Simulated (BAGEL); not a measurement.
# CH3GaOS (SMILES O=[C](S)[GaH2]): HF/cc-pVDZ (density fitting with qzvpp-jkfit)

Aim: the vertical singlet–triplet gap of CH3GaOS at HF/cc-pVDZ (density fitting with qzvpp-jkfit), from 2 runs. 

The calculation is run with BAGEL 1.2.2.

4 further runs of the same task are left out: 4 that didn't finish.

## (1) The structure to begin with

CH3GaOS has 7 atoms, charge 0, and is taken as a singlet. As SMILES, `O=[C](S)[GaH2]`. The shape is that of a PBE0-D4/def2-TZVP optimisation. This is one conformer, not always the lowest.

Bond lengths: O1–C2 1.199 Å, C2–S3 1.805 Å, C2–Ga4 2.036 Å, S3–H5 1.342 Å, Ga4–H6 1.561 Å, Ga4–H7 1.571 Å. Angles: O1–C2–S3 119.6°, O1–C2–Ga4 122.8°, S3–C2–Ga4 117.6°, C2–S3–H5 95.5°, C2–Ga4–H6 117.8°, C2–Ga4–H7 117.2°, H6–Ga4–H7 125.0°.

## (2) A single-point energy at HF/cc-pVDZ (density fitting with qzvpp-jkfit)

Contents of hf.json:

```json
{ "bagel" : [

{
  "title" : "molecule",
  "basis" : "cc-pvdz.json",
  "df_basis" : "qzvpp-jkfit",
  "angstrom" : true,
  "geometry" : [
    { "atom" : "O", "xyz" : [      -0.090300,      -1.431300,       1.551400 ] },
    { "atom" : "C", "xyz" : [       0.259800,      -0.684900,       0.681500 ] },
    { "atom" : "S", "xyz" : [       2.006300,      -0.594300,       0.234300 ] },
    { "atom" : "Ga", "xyz" : [      -1.037400,       0.508800,      -0.336800 ] },
    { "atom" : "H", "xyz" : [       1.845000,       0.330800,      -0.725100 ] },
    { "atom" : "H", "xyz" : [      -2.548600,       0.436200,       0.047900 ] },
    { "atom" : "H", "xyz" : [      -0.434800,       1.434700,      -1.453300 ] }
  ]
},

{ "title" : "hf" },

{ "title" : "print", "file" : "orbitals.molden", "orbitals" : true }

]}
```

The basis set cc-pVDZ is read from a file made from the Basis Set Exchange's data (not shown).

The run is started by

```sh
BAGEL_NUM_THREADS=1 BAGEL hf.json > hf.out
```

What it wrote:

```text
* using 1 threads per process

  ===============================================================
  ===============================================================

  *** Geometry ***

  { "atom" : "O", "xyz" : [     -0.170642,     -2.704765,      2.931721 ] },
  { "atom" : "C", "xyz" : [      0.490951,     -1.294273,      1.287848 ] },
  { "atom" : "S", "xyz" : [      3.791358,     -1.123064,      0.442763 ] },
  { "atom" : "Ga", "xyz" : [     -1.960402,      0.961493,     -0.636460 ] },
  { "atom" : "H", "xyz" : [      3.486545,      0.625121,     -1.370240 ] },
  { "atom" : "H", "xyz" : [     -4.816156,      0.824299,      0.090518 ] },
  { "atom" : "H", "xyz" : [     -0.821653,      2.711190,     -2.746339 ] },

  Number of auxiliary basis functions:      600

  Since a DF basis is specified, we compute 2- and 3-index integrals:
    o Being stored without compression. Storage requirement is 0.037 GB

  Number of basis functions:       88
  Number of electrons      :       64

    * METHOD: MOLECULE                             0.37

  *** RHF ***

  === Nuclear Repulsion ===
   293.6396644572

      * DIIS with orbital gradients will be used.

  === RHF iteration (cc-pvdz.json) ===
      0      -2434.98890077          0.01384280           0.12
      1      -2435.06106935          0.01369038           0.12
      2      -2435.19197380          0.00154306           0.17
      3      -2435.19602483          0.00063235           0.12
      4      -2435.19658549          0.00027007           0.14
      5      -2435.19680849          0.00010498           0.13
      6      -2435.19684562          0.00002510           0.12
      7      -2435.19684678          0.00000899           0.11
      8      -2435.19684692          0.00000403           0.12
      9      -2435.19684694          0.00000184           0.13
     10      -2435.19684694          0.00000038           0.13
     11      -2435.19684694          0.00000017           0.11
     12      -2435.19684694          0.00000009           0.11
     13      -2435.19684694          0.00000002           0.11
     14      -2435.19684694          0.00000001           0.11
    * SCF iteration converged.

    * Permanent dipole moment:
           (    0.300642,    -0.923412,     0.929013) a.u.

    * METHOD: HF                                   2.13

    * METHOD: PRINT                                0.02

  ===============================================================
```

Run time: 2.8 s. Hardware: 1 thread of Arm Neoverse V2, shared host; peak memory 0.15 GiB.

## (3) The triplet, same level

Edit hf.json of step 2 so:

```diff
@@ -6,3 +6,3 @@
   "df_basis" : "qzvpp-jkfit",
-  "angstrom" : true,
+  "angstrom" : "true",
   "geometry" : [
@@ -18,5 +18,12 @@
 
-{ "title" : "hf" },
+{
+  "title" : "uhf",
+  "nopen" : 2
+},
 
-{ "title" : "print", "file" : "orbitals.molden", "orbitals" : true }
+{
+  "title" : "print",
+  "file" : "orbitals.molden",
+  "orbitals" : "true"
+}
```

The basis set cc-pVDZ is read from a file made from the Basis Set Exchange's data (not shown).

The run is started by

```sh
BAGEL_NUM_THREADS=1 BAGEL hf.json > hf.out
```

What it wrote:

```text
* using 1 threads per process

  ===============================================================
  ===============================================================

  *** Geometry ***

  { "atom" : "O", "xyz" : [     -0.170642,     -2.704765,      2.931721 ] },
  { "atom" : "C", "xyz" : [      0.490951,     -1.294273,      1.287848 ] },
  { "atom" : "S", "xyz" : [      3.791358,     -1.123064,      0.442763 ] },
  { "atom" : "Ga", "xyz" : [     -1.960402,      0.961493,     -0.636460 ] },
  { "atom" : "H", "xyz" : [      3.486545,      0.625121,     -1.370240 ] },
  { "atom" : "H", "xyz" : [     -4.816156,      0.824299,      0.090518 ] },
  { "atom" : "H", "xyz" : [     -0.821653,      2.711190,     -2.746339 ] },

  Number of auxiliary basis functions:      600

  Since a DF basis is specified, we compute 2- and 3-index integrals:
    o Being stored without compression. Storage requirement is 0.037 GB

  Number of basis functions:       88
  Number of electrons      :       64

    * METHOD: MOLECULE                             0.37

  *** Open-shell HF ***

  === Nuclear Repulsion ===
   293.6396644572

      * DIIS with orbital gradients will be used.

  === UHF iteration (cc-pvdz.json) ===
      0      -2434.87559542          0.02626064           0.23
      1      -2434.93213710          0.02854084           0.24
      2      -2434.98130385          0.02283780           0.23
      3      -2435.10540597          0.00226219           0.23
      4      -2435.11097325          0.00147128           0.23
      5      -2435.11396043          0.00124259           0.24
      6      -2435.11758905          0.00091673           0.23
      7      -2435.12013523          0.00038664           0.24
      8      -2435.12039685          0.00024106           0.25
      9      -2435.12053817          0.00016536           0.23
     10      -2435.12065684          0.00011584           0.24
     11      -2435.12071048          0.00006080           0.25
     12      -2435.12072993          0.00004950           0.24
     13      -2435.12073662          0.00003145           0.23
     14      -2435.12074084          0.00001638           0.23
     15      -2435.12074169          0.00000789           0.23
     16      -2435.12074183          0.00000480           0.23
     17      -2435.12074186          0.00000282           0.23
     18      -2435.12074188          0.00000177           0.24
     19      -2435.12074189          0.00000121           0.23
     20      -2435.12074190          0.00000040           0.23
     21      -2435.12074190          0.00000019           0.23
     22      -2435.12074190          0.00000008           0.23
     23      -2435.12074190          0.00000003           0.23
     24      -2435.12074190          0.00000002           0.23
     25      -2435.12074190          0.00000001           0.25
     26      -2435.12074190          0.00000001           0.24
     27      -2435.12074190          0.00000001           0.25
    * SCF iteration converged.

    * S^2 (UHF) is 2.0352

    * Permanent dipole moment:
           (   -0.177492,    -0.390751,     0.454320) a.u.

    * METHOD: UHF                                  6.85

    * METHOD: PRINT                                0.02

  ===============================================================
```

It took 7.8 s on 1 thread of Arm Neoverse V2, shared host; peak memory 0.16 GiB.

## (4) What came out

Level: HF/cc-pVDZ (density fitting with qzvpp-jkfit).

| quantity | value |
| --- | --- |
| singlet: total energy | -2435.19685 Eh |
| singlet: dipole moment | 3.42 D |
| singlet: HOMO energy | -9.81 eV |
| singlet: LUMO energy | 0.29 eV |
| singlet: HOMO–LUMO gap | 10.10 eV |
| triplet: total energy | -2435.12074 Eh |
| triplet: dipole moment | 1.59 D |
| triplet: ⟨S²⟩ | 2.035 |
| vertical energy of the triplet above the singlet | 2.071 eV |

**Reading.** At this shape the triplet lies 2.07 eV (48 kcal/mol) above the singlet.
